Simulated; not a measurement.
# Cs3S: which structure is lowest, part 2 of 3

Aim: relax 2 candidate structures of Cs3S by the same steps and rank them by energy.

DFT PBE, scalar-relativistic, plane waves, PAW.

### Step 4. A run with other settings

Input file input.yaml:

```yaml
crystal:
  lattice:
    - [-2.7657918813, 2.7657918813, 5.9099500983]
    - [2.7657918813, -2.7657918813, 5.9099500983]
    - [2.7657918813, 2.7657918813, -5.9099500983]
  atoms:
    - { symbol: Cs, position: [0.5, 0.5, 0.0] }
    - { symbol: Cs, position: [0.25, 0.75, 0.5] }
    - { symbol: Cs, position: [0.75, 0.25, 0.5] }
    - { symbol: S, position: [0.0, 0.0, 0.0] }
basis:
  ecutwfc: 420
kpoints:
  mp_grid: { grid: [12, 12, 12] }
hamiltonian:
  xc: pbe
  hubbard: { sites: [{ species: S, l: p, u_eff: -5.0 }] }
scf:
  occupations: { method: gaussian, width: 0.1 }
  max_iter: 60
output:
  forces: true
  eigenvalues: true
  stress: true
```

The run is started by

```console
> dft run input.yaml --threads 1 --pin off --max-ram 2560MiB --backend cpu --events-out ev --progress --plain --runs-dir out
```

The program printed (excerpt; [...] marks lines left out):

```text
Warning: RAYON_NUM_THREADS=1 ignored (pool sized by the plan → 1); use --threads N
Cs: projections on atomic orbitals take those of the free atom [Kr 4d10] 5s2 5p6 6s1, of charge +0.00 (hamiltonian.pseudopotentials.projection_atoms); the dataset's partial waves leave at most 8.5e-6 of an orbital's norm unspanned inside its sphere
[...]
--- Stress (GPa, compression-positive) ---
        0.498313       0.000000      -0.000000
        0.000000       0.498313       0.000000
       -0.000000       0.000000       0.492728
  P = ⅓ Tr σ = 0.4965 GPa (4.965 kbar)
--- Band table (eV; the first three rows and the last of 163) ---
  k-point 0: bands = ["-17.1576", "-16.8613", "-16.8470", "-5.7731", "-4.5383", "-4.3691", "-4.3691", "-3.7861", "-3.7861", "-3.6826", "-3.3105", "-3.2616", "-3.2616", "5.3445", "5.6771", "5.6771", "5.7829", "7.2710", "7.5956", "7.7645", "8.6468"]
[...]
Occupation matrices written to <dir>
```

Wall time 43 s (1 thread of Arm Neoverse V2, shared host); peak memory 1 GiB.

### Step 5. A look at that input

The run converged and reported no error. That alone doesn't make the input a sound one.

The suspect setting: hamiltonian.hubbard.sites is [{species: S, l: p, u_eff: -5.0}]. A U of this value distorts the shell's occupations and the levels near the Fermi energy.

The way back: delete hamiltonian.hubbard.sites.

```
    run     ending                                          energy change  pressure (GPa)  gap (eV)  force (eV/Å)  cycles     time
 step 3  converged                                                      0             0.0      0.00          0.00       -  3.3 min
altered  converged  -423.2 meV/atom (U changed: no physical gain or loss)             0.5      0.00          0.00      10     43 s
```

Changing the Hubbard U moves the energy by -423.2 meV/atom, and the pressure goes from 0.0 to 0.5 GPa. The U term adds an energy of its own, so the shift says nothing about which run is better.

### Step 6. Second relaxation (candidate A)

Input file input.yaml:

```yaml
crystal:
  lattice:
    - [-2.7657918813, 2.7657918813, 5.9099500983]
    - [2.7657918813, -2.7657918813, 5.9099500983]
    - [2.7657918813, 2.7657918813, -5.9099500983]
  atoms:
    - { symbol: Cs, position: [0.5, 0.5, 0.0] }
    - { symbol: Cs, position: [0.25, 0.75, 0.5] }
    - { symbol: Cs, position: [0.75, 0.25, 0.5] }
    - { symbol: S, position: [0.0, 0.0, 0.0] }
basis:
  ecutwfc: 420
kpoints:
  mp_grid: { grid: [12, 12, 12] }
hamiltonian:
  xc: pbe
scf:
  occupations: { method: gaussian, width: 0.1 }
output:
  forces: true
  stress: true
  eigenvalues: true
relax:
  adjacent_minimum: "off"
  f_tol: 0.01
  max_steps: 80
  cell: { stress_tol: 0.05 }
```

The run is started by

```console
> dft run input.yaml --threads 1 --pin off --max-ram 2560MiB --backend cpu --events-out ev --progress --plain --runs-dir out
```

The program printed (excerpt; [...] marks lines left out):

```text
Warning: RAYON_NUM_THREADS=1 ignored (pool sized by the plan → 1); use --threads N
[...]
[... 4 set-up lines as earlier in the session ...]
[...]
Crystal: 4 atoms, lattice volume = 180.835 Å³
[...]
  F+E_penalty+E_count = -17915.92322217 eV   max|allowed force component| = 1.735e-18 eV/Å   (the final SCF, on the basis selected at the relaxed cell)
  cell:  # Å, volume = 180.8351 Å³
    - [-2.7657918813, 2.7657918813, 5.9099500983]
    - [2.7657918813, -2.7657918813, 5.9099500983]
    - [2.7657918813, 2.7657918813, -5.9099500983]
  atoms:
    - { symbol: Cs, position: [0.5, 0.5, 0.0] }
    - { symbol: Cs, position: [0.25, 0.75, 0.5] }
    - { symbol: Cs, position: [0.75, 0.25, 0.5] }
    - { symbol: S, position: [0.0, 0.0, 0.0] }
```

Wall time 85 s (1 thread of Arm Neoverse V2, shared host); peak memory 0.79 GiB.

Relaxation path:

| step | energy from step 1 (eV/cell) | largest force component (eV/Å) | pressure (GPa) | volume (Å³) |
| --- | --- | --- | --- | --- |
| 1 | 0.0000 | 0.0000 | 0.01 | 180.84 |
| 2 | 0.0000 | 0.0000 | 0.01 | 180.84 |

Step 1 is the start. Step 2 repeats the geometry before it on a plane-wave basis chosen anew for that cell, so its energy need not be comparable with the rows above.

Lengths and angles in the start's conventional setting:

|  | before | after | change |
| --- | --- | --- | --- |
| a (Å) | 5.532 | 5.532 | 0.0 % |
| b (Å) | 5.532 | 5.532 | 0.0 % |
| c (Å) | 11.820 | 11.820 | 0.0 % |
| volume (Å³/atom) | 45.21 | 45.21 | 0.0 % |
| shortest distance (Å) | 3.911 | 3.911 | 0.0 % |
| space group (0.01 Å) | I4/mmm | I4/mmm | same |

The run keeps the 16 symmetry operations of the start, so it could not have lowered the symmetry.

### Step 7. Changed: xc lda, n_extra_bands 4, ecutwfc left out

input.yaml: that of step 6 with these lines changed.

```diff
@@ -10,4 +10,2 @@
     - { symbol: S, position: [0.0, 0.0, 0.0] }
-basis:
-  ecutwfc: 420
 kpoints:
@@ -15,13 +13,9 @@
 hamiltonian:
-  xc: pbe
+  xc: lda
 scf:
   occupations: { method: gaussian, width: 0.1 }
+  n_extra_bands: 4
 output:
   forces: true
+  eigenvalues: true
   stress: true
-  eigenvalues: true
-relax:
-  adjacent_minimum: "off"
-  f_tol: 0.01
-  max_steps: 80
-  cell: { stress_tol: 0.05 }
```

The run is started by

```console
> dft run input.yaml --threads 1 --pin off --max-ram 2560MiB --backend cpu --events-out ev --progress --plain --runs-dir out
```

The program printed (excerpt; [...] marks lines left out):

```text
Warning: RAYON_NUM_THREADS=1 ignored (pool sized by the plan → 1); use --threads N
scf.n_extra_bands = 4 over 17 filled bands (N_el = 33.0): the run solves 21 bands
[...]
[... 3 set-up lines as earlier in the session ...]
Functional definition: SPW92
[...]
Crystal: 4 atoms, lattice volume = 180.835 Å³
[...]
--- Stress (GPa, compression-positive) ---
       -1.894679       0.000000       0.000000
        0.000000      -1.894679      -0.000000
        0.000000      -0.000000      -1.855321
  P = ⅓ Tr σ = -1.8816 GPa (-18.816 kbar)
--- Band table (eV; the first three rows and the last of 163) ---
  k-point 0: bands = ["-17.6375", "-17.3494", "-17.2862", "-5.0494", "-4.9398", "-4.7955", "-4.7955", "-4.1404", "-4.1404", "-4.0637", "-3.6784", "-3.6527", "-3.6527", "4.1930", "4.4181", "4.4181", "5.2544", "6.8933", "7.1389", "7.2463", "8.2928"]
[...]
```

It took 34 s on 1 thread of Arm Neoverse V2, shared host; peak memory 0.71 GiB.

```
    run     ending   energy change  pressure (GPa)  gap (eV)  force (eV/Å)  cycles  time
 step 6  converged               -             0.0      0.00          0.00       -  85 s
variant  converged  not comparable            -1.9      0.00          0.00       8  34 s
```

Total energies don't compare across a change of functional; the pressure goes from 0.0 to -1.9 GPa. At this fixed cell a lower pressure means that this functional prefers a smaller volume than the reference.

### Step 8. Candidate B: Cu3Au (L1_2) type (Pm-3m, No. 221)

It takes space group Pm-3m (No. 221, cubic). Conventional cell: a = 5.358 Å, b = 5.358 Å, c = 5.358 Å, α = 90.00°, β = 90.00°, γ = 90.00°. Cs (site symmetry 4/mmm) is surrounded by 8 Cs at 3.79 Å and 4 S at 3.79 Å. Around S (site symmetry m-3m) lie 12 Cs at 3.79 Å.

```cif
data_structure
_symmetry_space_group_name_H-M 'Pm-3m'
_symmetry_Int_Tables_number 221
_cell_length_a 5.3584
_cell_length_b 5.3584
_cell_length_c 5.3584
_cell_angle_alpha 90.000
_cell_angle_beta 90.000
_cell_angle_gamma 90.000
_cell_volume 153.85
loop_
_atom_site_label
_atom_site_type_symbol
_atom_site_symmetry_multiplicity
_atom_site_Wyckoff_symbol
_atom_site_fract_x
_atom_site_fract_y
_atom_site_fract_z
_atom_site_occupancy
Cs1 Cs 3 c 0.00000 0.50000 0.50000 1
S1 S 1 a 0.00000 0.00000 0.00000 1
```

### Step 9. Quick check of gap, pressure and forces (candidate B)

Input file input.yaml:

```yaml
crystal:
  lattice:
    - [5.358384084, 0.0, 0.0]
    - [0.0, 5.358384084, 0.0]
    - [0.0, 0.0, 5.358384084]
  atoms:
    - { symbol: Cs, position: [0.0, 0.5, 0.5] }
    - { symbol: Cs, position: [0.5, 0.0, 0.5] }
    - { symbol: Cs, position: [0.5, 0.5, 0.0] }
    - { symbol: S, position: [0.0, 0.0, 0.0] }
basis:
  ecutwfc: 420
kpoints:
  mp_grid: { grid: [4, 4, 4] }
hamiltonian:
  xc: pbe
scf:
  occupations: { method: gaussian, width: 0.1 }
  lower_state_search: "off"
output:
  forces: true
  stress: true
  eigenvalues: true
```

The run is started by

```console
> dft run input.yaml --threads 1 --pin off --max-ram 2560MiB --backend cpu --events-out ev --progress --plain --runs-dir out
```

The program printed (excerpt; [...] marks lines left out):

```text
Warning: RAYON_NUM_THREADS=1 ignored (pool sized by the plan → 1); use --threads N
[...]
[... 4 set-up lines as earlier in the session ...]
[...]
Crystal: 4 atoms, lattice volume = 153.851 Å³
[...]
--- Stress (GPa, compression-positive) ---
        2.046008       0.000000       0.000000
        0.000000       2.046008       0.000000
        0.000000       0.000000       2.046008
  P = ⅓ Tr σ = 2.0460 GPa (20.460 kbar)
--- Band table (eV; the first three rows and the last of 10) ---
  k-point 0: bands = ["-15.8477", "-15.3534", "-15.3534", "-3.6740", "-3.3687", "-3.3687", "-3.3687", "-2.1489", "-2.1489", "-2.1489", "-1.5990", "-1.5990", "-1.5990", "6.0778", "6.0778", "6.0778", "6.8671", "8.6782", "8.6782", "8.8071", "8.9297"]
[...]
```

Run time: 2.2 s. Hardware: 1 thread of Arm Neoverse V2, shared host; peak memory 0.35 GiB.

From the probe: pressure 2.0 GPa, largest force 0.00 eV/Å, gap on this mesh none (metal). The gap decides the next run's mesh: 10×10×10 points.

(Continued in part 3 of 3.)
